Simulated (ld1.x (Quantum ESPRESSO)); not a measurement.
**Pseudopotential generation for barium: TM, PBEsol**

Aim: build the potential from the settings below, then test how well it stands in for the atom: other configurations, scattering, ghost states and the plane-wave cutoff that it needs.

Method: ld1.x (Quantum ESPRESSO) 7.5, PBEsol, scalar-relativistic.

## Step 1: The design

Typed settings, in words:

| Property | Result |
| --- | --- |
| element | barium (Ba, Z = 56) |
| type | norm-conserving Troullier–Martins (Kleinman–Bylander form) |
| frozen core | [Xe] |
| valence charge | 2 |
| reference configuration | 5d0 6s2 6p0 |
| partial waves | 6s (bound): rc 3.95 bohr; 5d (bound, empty): rc 3.65 bohr; 6p (bound, empty): rc 4.00 bohr |
| local potential | the p channel |
| core correction | a·sin(br)/r model core, default radius (core density twice the valence density) |

An earlier all-electron run gives the scale for the radii.

All-electron outer shells of the reference configuration (PBEsol, scalar-relativistic, ld1.x):

```csv
shell,level (eV),outermost node (bohr),outermost maximum (bohr)
5s,-33.70,0.80,1.47
5p,-18.74,0.86,1.67
6s,-3.25,1.97,4.16
5d,-2.03,1.00,2.49
6p,-1.23,2.36,5.40
```

## Step 2: The generation run

Contents of Ba.in:

```
 &input
   title='Ba', zed=56., rel=1, dft='PBESOL', iswitch=3,
   config='[Xe] 5d0 6s2 6p0',
   nld=3, rlderiv=4.35, eminld=-2.0, emaxld=5.0, deld=0.02
 /
 &inputp
   pseudotype=2, tm=.true., lloc=1,
   nlcc=.true.,
   file_pseudopw='Ba.UPF', file_wfcaegen='ae.wfc', file_wfcncgen='nc.wfc', file_beta='beta', file_chi='chi'
 /
3
6S  1  0   2.00   0.00  3.95  3.95  0.0
5D  3  2   0.00   0.00  3.65  3.65  0.0
6P  2  1   0.00   0.00  4.00  4.00  0.0
 &test
   configts(1)='5d0 6s2 6p0'
 /
```

The run is started by

```console
$ ld1.x < Ba.in > Ba.out
```

The output, Ba.out (without the banner and most projector matrices):

```text
     Program LD1 v.7.5
     --------------------------- All-electron run ----------------------------

     Ba
     scalar relativistic calculation

     atomic number is 56.00
     dft =PBESOL   lsd =0 sic =0 latt =0  beta=0.20 tr2=1.0E-14
     Exchange-correlation= PBESOL
                           (   1   4  10   8   0   0   0)
     mesh =1251 r(mesh) =  99.44933 a.u. xmin = -7.00 dx = 0.01250
     1 Ry =  13.60569312 eV, c = 137.03599908

     n l     nl                  e(Ry)          e(Ha)          e(eV)
     1 0     1S 1( 2.00)     -2737.2946     -1368.6473    -37242.7898
     2 0     2S 1( 2.00)      -432.6795      -216.3397     -5886.9044
     2 1     2P 1( 6.00)      -388.0417      -194.0208     -5279.5762
     3 0     3S 1( 2.00)       -91.3165       -45.6583     -1242.4245
     3 1     3P 1( 6.00)       -77.0084       -38.5042     -1047.7523
     4 0     4S 1( 2.00)       -17.9031        -8.9516      -243.5845
     4 1     4P 1( 6.00)       -13.2869        -6.6435      -180.7778
     3 2     3D 1(10.00)       -56.2159       -28.1079      -764.8561
     5 0     5S 1( 2.00)        -2.4771        -1.2386       -33.7033
     5 1     5P 1( 6.00)        -1.3775        -0.6887       -18.7413
     4 2     4D 1(10.00)        -6.5862        -3.2931       -89.6093
     5 2     5D 1( 0.00)        -0.1491        -0.0745        -2.0282
     6 0     6S 1( 2.00)        -0.2386        -0.1193        -3.2466
     6 1     6P 1( 0.00)        -0.0904        -0.0452        -1.2294

     final scf error:  1.0E-14 reached in  25 iterations

     Etot =  -16264.727133 Ry,   -8132.363567 Ha, -221292.886106 eV

     Ekin =   17169.493435 Ry,    8584.746717 Ha,  233602.858751 eV
     Encl =  -39362.846359 Ry,  -19681.423179 Ha, -535558.808002 eV
     Eh   =    6317.105718 Ry,    3158.552859 Ha,   85948.601827 eV
     Exc  =    -388.479928 Ry,    -194.239964 Ha,   -5285.538681 eV

     normalization and overlap integrals

     s(1S/1S) =  1.000000  <r> =   0.0256  <r2> =    0.0009  r(max) =   0.0164
     s(2S/2S) =  1.000000  <r> =   0.1098  <r2> =    0.0142  r(max) =   0.0930
     s(2P/2P) =  1.000000  <r> =   0.0962  <r2> =    0.0113  r(max) =   0.0742
     s(3S/3S) =  1.000000  <r> =   0.2921  <r2> =    0.0975  r(max) =   0.2657
     s(3P/3P) =  1.000000  <r> =   0.2901  <r2> =    0.0975  r(max) =   0.2591
     s(4S/4S) =  1.000000  <r> =   0.6741  <r2> =    0.5127  r(max) =   0.6217
     s(4P/4P) =  1.000000  <r> =   0.7158  <r2> =    0.5827  r(max) =   0.6535
     s(3D/3D) =  1.000000  <r> =   0.2667  <r2> =    0.0839  r(max) =   0.2148
     s(5S/5S) =  1.000000  <r> =   1.6374  <r2> =    3.0154  r(max) =   1.4728
     s(5P/5P) =  1.000000  <r> =   1.9200  <r2> =    4.1879  r(max) =   1.6689
     s(4D/4D) =  1.000000  <r> =   0.8007  <r2> =    0.7451  r(max) =   0.6957
     s(5D/5D) =  1.000000  <r> =   3.5499  <r2> =   15.4255  r(max) =   2.4897
     s(6S/6S) =  1.000000  <r> =   4.7654  <r2> =   25.6518  r(max) =   4.1564
     s(6P/6P) =  1.000000  <r> =   6.3770  <r2> =   46.3946  r(max) =   5.4040

     ------------------------ End of All-electron run ------------------------

     --------------------- Generating NC pseudopotential ---------------------

      Generating local pot.: lloc=1, matching radius rcloc =   4.0000

      Computing core charge for nlcc:

       r > 3.12 : true rho core
       r < 3.12 : rho core = a sin(br)/r    a=   0.62  b=   0.88

      Integrated core pseudo-charge :   2.68

      Wfc   6S  rcut= 3.954  Using Troullier-Martins method

      Wfc   5D  rcut= 3.668  Using Troullier-Martins method

     ------------------- End of pseudopotential generation -------------------

     [... the all-electron block is printed once more ...]


     Computing logarithmic derivative in   4.34236
     Computing logarithmic derivative in   4.34236
     Computing the partial wave expansion
     R is outside the sphere for l=    0 j= 0.00
       no projector for channel:   1
     R is outside the sphere for l=    2 j= 0.00

     ---------------------- Testing the pseudopotential ----------------------

     Ba
     scalar relativistic calculation

     atomic number is 56.00   valence charge is  2.00
     dft =PBESOL   lsd =0 sic =0 latt =0  beta=0.20 tr2=1.0E-14
     mesh =1251 r(mesh) =  99.44933 xmin = -7.00 dx = 0.01250

     n l     nl             e AE (Ry)        e PS (Ry)    De AE-PS (Ry)
     3 2     5D   1( 0.00)       -0.14907       -0.14907       -0.00000
     1 0     6S   1( 2.00)       -0.23862       -0.23862        0.00000
     2 1     6P   1( 0.00)       -0.09036       -0.09036        0.00000

     eps = 9.6E-15  iter =  4

     Etot =  -16264.727133 Ry,   -8132.363567 Ha, -221292.886106 eV
     Etotps =    -2.384065 Ry,      -1.192032 Ha,     -32.436854 eV

     Ekin =       0.251128 Ry,       0.125564 Ha,       3.416768 eV
     Encl =      -1.382372 Ry,      -0.691186 Ha,     -18.808129 eV
     Ehrt =       0.754595 Ry,       0.377298 Ha,      10.266789 eV
     Ecxc =      -1.814575 Ry,      -0.907288 Ha,     -24.688553 eV
     (Ecc =      -1.254871 Ry,      -0.627436 Ha,     -17.073390 eV)
     Epseu=      -0.192841 Ry,      -0.096420 Ha,      -2.623729 eV

     ---------------------- End of pseudopotential test ----------------------
```

Run time: 1.2 s. Hardware: 1 thread of Neoverse-V2, shared host. This counts the later configuration tests of the new file too.

Partial waves on a coarse radial grid (AE all-electron, PS pseudo):

```csv
r (bohr),6p AE,6p PS
0.200,-0.0721,0.0030
0.400,0.0548,0.0117
0.600,0.1052,0.0251
0.800,0.0224,0.0414
1.000,-0.0828,0.0588
1.200,-0.1561,0.0756
1.400,-0.1871,0.0905
1.600,-0.1820,0.1031
1.800,-0.1509,0.1137
2.000,-0.1035,0.1234
2.200,-0.0476,0.1335
2.400,0.0116,0.1455
2.600,0.0703,0.1610
2.800,0.1263,0.1811
3.000,0.1783,0.2067
3.200,0.2257,0.2374
3.400,0.2683,0.2716
3.600,0.3060,0.3065
3.800,0.3389,0.3389
4.000,0.3671,0.3671
4.200,0.3907,0.3907
4.400,0.4099,0.4099
4.600,0.4249,0.4249
4.800,0.4360,0.4360
5.000,0.4435,0.4435
5.200,0.4477,0.4477
```

## Step 3: Configuration tests

Contents of Ba.test.in:

```
 &input
   title='Ba', zed=56., rel=1, dft='PBESOL', iswitch=2,
   config='[Xe] 5d0 6s2 6p0'
 /
 &test
   file_pseudo='Ba.UPF', nconf=8,
   configts(1)='5d0 6s2 6p0',
   configts(2)='5d0 6s1 6p0',
   configts(3)='5d0 6s1.5 6p0',
   configts(4)='5d0 6s1 6p1',
   configts(5)='5d0 6s0 6p1',
   configts(6)='5d0 6s0 6p2',
   configts(7)='5d1 6s0 6p0',
   configts(8)='5d1 6s1 6p0'
 /
```

The run is started by

```console
$ ld1.x < Ba.test.in > Ba.test.out
```

Ba.test.out, the pseudopotential blocks:

```text
     ---------------------- Testing the pseudopotential ----------------------

     Ba
     scalar relativistic calculation

     atomic number is 56.00   valence charge is  2.00
     dft =PBESOL   lsd =0 sic =0 latt =0  beta=0.20 tr2=1.0E-14
     mesh =1251 r(mesh) =  99.44933 xmin = -7.00 dx = 0.01250

     n l     nl             e AE (Ry)        e PS (Ry)    De AE-PS (Ry)
     3 2     5D   1( 0.00)       -0.14907       -0.14907       -0.00000
     1 0     6S   1( 2.00)       -0.23862       -0.23862        0.00000
     2 1     6P   1( 0.00)       -0.09036       -0.09036        0.00000

     eps = 4.1E-15  iter =  4

     Etot =  -16264.727133 Ry,   -8132.363567 Ha, -221292.886106 eV
     Etotps =    -2.384065 Ry,      -1.192032 Ha,     -32.436854 eV

     Ekin =       0.251128 Ry,       0.125564 Ha,       3.416767 eV
     Encl =      -1.382372 Ry,      -0.691186 Ha,     -18.808126 eV
     Ehrt =       0.754595 Ry,       0.377297 Ha,      10.266786 eV
     Ecxc =      -1.814575 Ry,      -0.907288 Ha,     -24.688551 eV
     (Ecc =      -1.254871 Ry,      -0.627436 Ha,     -17.073390 eV)
     Epseu=      -0.192841 Ry,      -0.096420 Ha,      -2.623729 eV

     ---------------------- End of pseudopotential test ----------------------

     ---------------------- Testing the pseudopotential ----------------------

     Ba
     scalar relativistic calculation

     atomic number is 56.00   valence charge is  2.00
     dft =PBESOL   lsd =0 sic =0 latt =0  beta=0.20 tr2=1.0E-14
     mesh =1251 r(mesh) =  99.44933 xmin = -7.00 dx = 0.01250

     n l     nl             e AE (Ry)        e PS (Ry)    De AE-PS (Ry)
     3 2     5D   1( 0.00)       -0.52036       -0.52567        0.00531  !
     1 0     6S   1( 1.00)       -0.55767       -0.56072        0.00304
     2 1     6P   1( 0.00)       -0.36494       -0.36810        0.00317

     eps = 6.3E-15  iter =  9

     Etot =  -16264.331620 Ry,   -8132.165810 Ha, -221287.504874 eV
     Etotps =    -1.987227 Ry,      -0.993614 Ha,     -27.037604 eV
     dEtot_ae =       0.395513 Ry
     dEtot_ps =       0.396838 Ry,   Delta E=      -0.001324 Ry

     Ekin =       0.169781 Ry,       0.084891 Ha,       2.309991 eV
     Encl =      -0.686046 Ry,      -0.343023 Ha,      -9.334131 eV
     Ehrt =       0.207359 Ry,       0.103680 Ha,       2.821267 eV
     Ecxc =      -1.539126 Ry,      -0.769563 Ha,     -20.940874 eV
     (Ecc =      -1.254871 Ry,      -0.627436 Ha,     -17.073390 eV)
     Epseu=      -0.139196 Ry,      -0.069598 Ha,      -1.893857 eV

     ---------------------- End of pseudopotential test ----------------------

     ---------------------- Testing the pseudopotential ----------------------

     Ba
     scalar relativistic calculation

     atomic number is 56.00   valence charge is  2.00
     dft =PBESOL   lsd =0 sic =0 latt =0  beta=0.20 tr2=1.0E-14
     mesh =1251 r(mesh) =  99.44933 xmin = -7.00 dx = 0.01250

     n l     nl             e AE (Ry)        e PS (Ry)    De AE-PS (Ry)
     3 2     5D   1( 0.00)       -0.32696       -0.32914        0.00218
     1 0     6S   1( 1.50)       -0.39427       -0.39542        0.00115
     2 1     6P   1( 0.00)       -0.22347       -0.22413        0.00066

     eps = 2.6E-15  iter = 11

     Etot =  -16264.569351 Ry,   -8132.284676 Ha, -221290.739369 eV
     Etotps =    -2.226006 Ry,      -1.113003 Ha,     -30.286354 eV
     dEtot_ae =       0.157782 Ry
     dEtot_ps =       0.158059 Ry,   Delta E=      -0.000277 Ry

     Ekin =       0.220211 Ry,       0.110106 Ha,       2.996125 eV
     Encl =      -1.037869 Ry,      -0.518935 Ha,     -14.120934 eV
     Ehrt =       0.446509 Ry,       0.223254 Ha,       6.075062 eV
     Ecxc =      -1.680638 Ry,      -0.840319 Ha,     -22.866241 eV
     (Ecc =      -1.254871 Ry,      -0.627436 Ha,     -17.073390 eV)
     Epseu=      -0.174219 Ry,      -0.087109 Ha,      -2.370367 eV

     ---------------------- End of pseudopotential test ----------------------

     ---------------------- Testing the pseudopotential ----------------------

     Ba
     scalar relativistic calculation

     atomic number is 56.00   valence charge is  2.00
     dft =PBESOL   lsd =0 sic =0 latt =0  beta=0.20 tr2=1.0E-14
     mesh =1251 r(mesh) =  99.44933 xmin = -7.00 dx = 0.01250

     n l     nl             e AE (Ry)        e PS (Ry)    De AE-PS (Ry)
     3 2     5D   1( 0.00)       -0.20863       -0.21125        0.00262
     1 0     6S   1( 1.00)       -0.28066       -0.28154        0.00088
     2 1     6P   1( 1.00)       -0.12754       -0.12738       -0.00017

     eps = 5.6E-15  iter = 10

     Etot =  -16264.576476 Ry,   -8132.288238 Ha, -221290.836304 eV
     Etotps =    -2.232800 Ry,      -1.116400 Ha,     -30.378788 eV
     dEtot_ae =       0.150658 Ry
     dEtot_ps =       0.151265 Ry,   Delta E=      -0.000607 Ry

     Ekin =       0.290335 Ry,       0.145168 Ha,       3.950211 eV
     Encl =      -1.345936 Ry,      -0.672968 Ha,     -18.312392 eV
     Ehrt =       0.663662 Ry,       0.331831 Ha,       9.029582 eV
     Ecxc =      -1.734667 Ry,      -0.867333 Ha,     -23.601340 eV
     (Ecc =      -1.254871 Ry,      -0.627436 Ha,     -17.073390 eV)
     Epseu=      -0.106194 Ry,      -0.053097 Ha,      -1.444849 eV

     ---------------------- End of pseudopotential test ----------------------

     ---------------------- Testing the pseudopotential ----------------------

     Ba
     scalar relativistic calculation

     atomic number is 56.00   valence charge is  2.00
     dft =PBESOL   lsd =0 sic =0 latt =0  beta=0.20 tr2=1.0E-14
     mesh =1251 r(mesh) =  99.44933 xmin = -7.00 dx = 0.01250

     n l     nl             e AE (Ry)        e PS (Ry)    De AE-PS (Ry)
     3 2     5D   1( 0.00)       -0.57626       -0.57641        0.00015
     1 0     6S   1( 0.00)       -0.59720       -0.59604       -0.00116
     2 1     6P   1( 1.00)       -0.40792       -0.40768       -0.00024

     eps = 9.0E-16  iter =  9

     Etot =  -16264.140774 Ry,   -8132.070387 Ha, -221284.908281 eV
     Etotps =    -1.796692 Ry,      -0.898346 Ha,     -24.445245 eV
     dEtot_ae =       0.586359 Ry
     dEtot_ps =       0.587372 Ry,   Delta E=      -0.001013 Ry

     Ekin =       0.221182 Ry,       0.110591 Ha,       3.009341 eV
     Encl =      -0.713596 Ry,      -0.356798 Ha,      -9.708967 eV
     Ehrt =       0.170171 Ry,       0.085085 Ha,       2.315289 eV
     Ecxc =      -1.474450 Ry,      -0.737225 Ha,     -20.060909 eV
     (Ecc =      -1.254871 Ry,      -0.627436 Ha,     -17.073390 eV)

     ---------------------- End of pseudopotential test ----------------------

     ---------------------- Testing the pseudopotential ----------------------

     Ba
     scalar relativistic calculation

     atomic number is 56.00   valence charge is  2.00
     dft =PBESOL   lsd =0 sic =0 latt =0  beta=0.20 tr2=1.0E-14
     mesh =1251 r(mesh) =  99.44933 xmin = -7.00 dx = 0.01250

     n l     nl             e AE (Ry)        e PS (Ry)    De AE-PS (Ry)
     3 2     5D   1( 0.00)       -0.26248       -0.26479        0.00231
     1 0     6S   1( 0.00)       -0.31543       -0.31553        0.00010
     2 1     6P   1( 2.00)       -0.15675       -0.15604       -0.00071

     eps = 4.9E-15  iter = 12

     Etot =  -16264.420675 Ry,   -8132.210338 Ha, -221288.716527 eV
     Etotps =    -2.075938 Ry,      -1.037969 Ha,     -28.244581 eV
     dEtot_ae =       0.306458 Ry
     dEtot_ps =       0.308126 Ry,   Delta E=      -0.001668 Ry

     Ekin =       0.338038 Ry,       0.169019 Ha,       4.599239 eV
     Encl =      -1.338773 Ry,      -0.669387 Ha,     -18.214939 eV
     Ehrt =       0.602276 Ry,       0.301138 Ha,       8.194384 eV
     Ecxc =      -1.677479 Ry,      -0.838740 Ha,     -22.823266 eV
     (Ecc =      -1.254871 Ry,      -0.627436 Ha,     -17.073390 eV)

     ---------------------- End of pseudopotential test ----------------------

     ---------------------- Testing the pseudopotential ----------------------

     Ba
     scalar relativistic calculation

     atomic number is 56.00   valence charge is  2.00
     dft =PBESOL   lsd =0 sic =0 latt =0  beta=0.20 tr2=1.0E-14
     mesh =1251 r(mesh) =  99.44933 xmin = -7.00 dx = 0.01250

     n l     nl             e AE (Ry)        e PS (Ry)    De AE-PS (Ry)
     3 2     5D   1( 1.00)       -0.43118       -0.42743       -0.00375
     1 0     6S   1( 0.00)       -0.48959       -0.49046        0.00087
     2 1     6P   1( 0.00)       -0.31044       -0.31243        0.00199

     eps = 1.3E-15  iter =  7

     Etot =  -16264.283729 Ry,   -8132.141864 Ha, -221286.853277 eV
     Etotps =    -1.937812 Ry,      -0.968906 Ha,     -26.365270 eV
     dEtot_ae =       0.443405 Ry
     dEtot_ps =       0.446253 Ry,   Delta E=      -0.002848 Ry

     Ekin =       1.194450 Ry,       0.597225 Ha,      16.251317 eV
     Encl =      -0.654551 Ry,      -0.327275 Ha,      -8.905616 eV
     Ehrt =       0.278273 Ry,       0.139136 Ha,       3.786094 eV
     Ecxc =      -1.710081 Ry,      -0.855041 Ha,     -23.266838 eV
     (Ecc =      -1.254871 Ry,      -0.627436 Ha,     -17.073390 eV)
     Epseu=      -1.045902 Ry,      -0.522951 Ha,     -14.230227 eV

     ---------------------- End of pseudopotential test ----------------------

     ---------------------- Testing the pseudopotential ----------------------

     Ba
     scalar relativistic calculation

     atomic number is 56.00   valence charge is  2.00
     dft =PBESOL   lsd =0 sic =0 latt =0  beta=0.20 tr2=1.0E-14
     mesh =1251 r(mesh) =  99.44933 xmin = -7.00 dx = 0.01250

     n l     nl             e AE (Ry)        e PS (Ry)    De AE-PS (Ry)
     3 2     5D   1( 1.00)       -0.09983       -0.09582       -0.00401
     1 0     6S   1( 1.00)       -0.20616       -0.20627        0.00011
     2 1     6P   1( 0.00)       -0.07300       -0.07476        0.00177

     eps = 1.3E-15  iter =  9

     Etot =  -16264.628568 Ry,   -8132.314284 Ha, -221291.545056 eV
     Etotps =    -2.282958 Ry,      -1.141479 Ha,     -31.061228 eV
     dEtot_ae =       0.098565 Ry
     dEtot_ps =       0.101107 Ry,   Delta E=      -0.002541 Ry

     Ekin =       1.050372 Ry,       0.525186 Ha,      14.291045 eV
     Encl =      -1.345307 Ry,      -0.672654 Ha,     -18.303835 eV
     Ehrt =       0.809429 Ry,       0.404714 Ha,      11.012841 eV
     Ecxc =      -1.913237 Ry,      -0.956619 Ha,     -26.030920 eV
     (Ecc =      -1.254871 Ry,      -0.627436 Ha,     -17.073390 eV)
     Epseu=      -0.884215 Ry,      -0.442108 Ha,     -12.030360 eV

     ---------------------- End of pseudopotential test ----------------------
```

Excitation and ionisation energies from 5d0 6s2 6p0, with the error of the potential.

| valence configuration | charge | ΔE all-electron (eV) | error AE − PS (meV) |
| --- | --- | --- | --- |
| 5d0 6s1 6p0 | +1 | 5.381 | -18 |
| 5d0 6s1.5 6p0 | +0.5 | 2.147 | -3.8 |
| 5d0 6s1 6p1 | 0 | 2.050 | -8.3 |
| 5d0 6s0 6p1 | +1 | 7.978 | -14 |
| 5d0 6s0 6p2 | 0 | 4.170 | -23 |
| 5d1 6s0 6p0 | +1 | 6.033 | -39 |
| 5d1 6s1 6p0 | 0 | 1.341 | -35 |

## Step 4: Logarithmic derivatives

Taken from the files of the generation run. The phase is arctan(r·u′/u) with u = r·R, unwrapped, with energies in Ry. A pole is an energy at which the radial function vanishes at the test radius. The pseudo phase is shifted by a multiple of π to meet the all-electron one at the reference energy. Levels narrower than the energy grid can be missing from the poles. The last column is the largest difference on the grid between −1 and +1 Ry.

| channel | radius (bohr) | reference (Ry) | poles AE | poles PS | window around the reference with phases within 0.05 rad (Ry) | largest difference near zero (rad) |
| --- | --- | --- | --- | --- | --- | --- |
| s | 4.34 | -0.24 | 0.60, 4.00 | -1.23, 0.68, 3.62 | -1.1 to 1.3 | 0.027 |
| p | 4.34 | -0.09 | -1.35, 1.22, 4.80 | 0.63, 2.33 | -1.2 to 0.1 | 0.415 |
| d | 4.34 | -0.15 | 0.10, 2.44 | 0.12, 3.50 | below 0.4 | 0.357 |

Phases (rad) along the scan:

```csv
E (Ry),p AE,p PS,d AE,d PS
-2.00,1.385,-1.746,1.402,1.404
-1.52,1.301,-1.776,1.375,1.377
-1.04,-1.795,-1.825,1.325,1.330
-0.56,-1.916,-1.930,1.180,1.192
-0.08,-2.371,-2.371,-1.238,-1.233
0.40,-4.255,-4.420,-1.770,-1.719
0.88,-4.623,-5.038,-2.280,-1.923
1.36,-4.740,-7.528,-4.263,-2.671
1.84,-4.831,-7.769,-4.592,-4.238
2.32,-4.994,-7.853,-4.695,-4.534
2.80,-6.137,-7.921,-4.763,-4.634
3.28,-7.570,-8.030,-4.842,-4.691
3.76,-7.740,-8.775,-5.032,-4.735
4.24,-7.807,-10.760,-6.813,-4.783
4.72,-7.848,-10.915,-7.641,-4.864
```

## Step 5: Cutoff and ghost test in a Bessel basis

This step uses the generator's waves and projectors in a separate script. Basis: spherical Bessel functions vanishing at 20 bohr, q² up to the cutoff; potential fixed at the reference.

All-electron valence levels (Ry): 6s -0.2386, 5d -0.1491, 6p -0.0904. The lowest levels of each channel (Ry) by cutoff; the last column sums, over occupied levels, occupation times the distance from the level at 400 Ry. A positive value at high cutoff is not a bound level.

```csv
cutoff (Ry),s #1,s #2,d #1,p #1,f #1,Σ f·Δε (mRy)
6,-1.2394,-0.2383,-0.1202,-0.0898,0.0855,0.6
8,-1.2411,-0.2386,-0.1450,-0.0902,0.0855,0.1
10,-1.2418,-0.2386,-0.1484,-0.0902,0.0855,0.1
400,-1.2434,-0.2386,-0.1491,-0.0903,0.0855,0.0
```

The sum stays within 10 mRy from 6 Ry or less and within 1 mRy from 6 Ry or less. The sum leaves out empty levels, which can need more. Ghost test: ghost state, bound below the all-electron valence or empty levels of the same l: s at -16.9 eV.

## Step 6: Summary of results

| quantity | value |
| --- | --- |
| cutoffs for 10 and 1 mRy, occupied levels | 6 Ry or less and 6 Ry or less |
| bound ghosts | s at -16.92 eV |
| largest test error (AE − PS) | -39 meV, for 5d1 6s0 6p0 |
| largest phase difference near zero energy, channels read | 0.415 rad |

A bound ghost (s) makes it unfit for use: electrons can fall into a state that the atom doesn't have. The worst unpolarised test, 5d1 6s0 6p0, is off by 39 meV on 6.0 eV; by total energies transferability rates as fair. By its cutoff, 6 Ry or less for the looser tolerance, it is soft on the atom at that tolerance. That counts occupied waves only; other projectors can need more. Of the channels read, p scatters worst near zero energy, by up to 0.42 rad. The pseudo curves have a pole with no partner nearby in the atom's: s at -1.23 Ry. These are tests on the free atom; a crystal test is still owed.
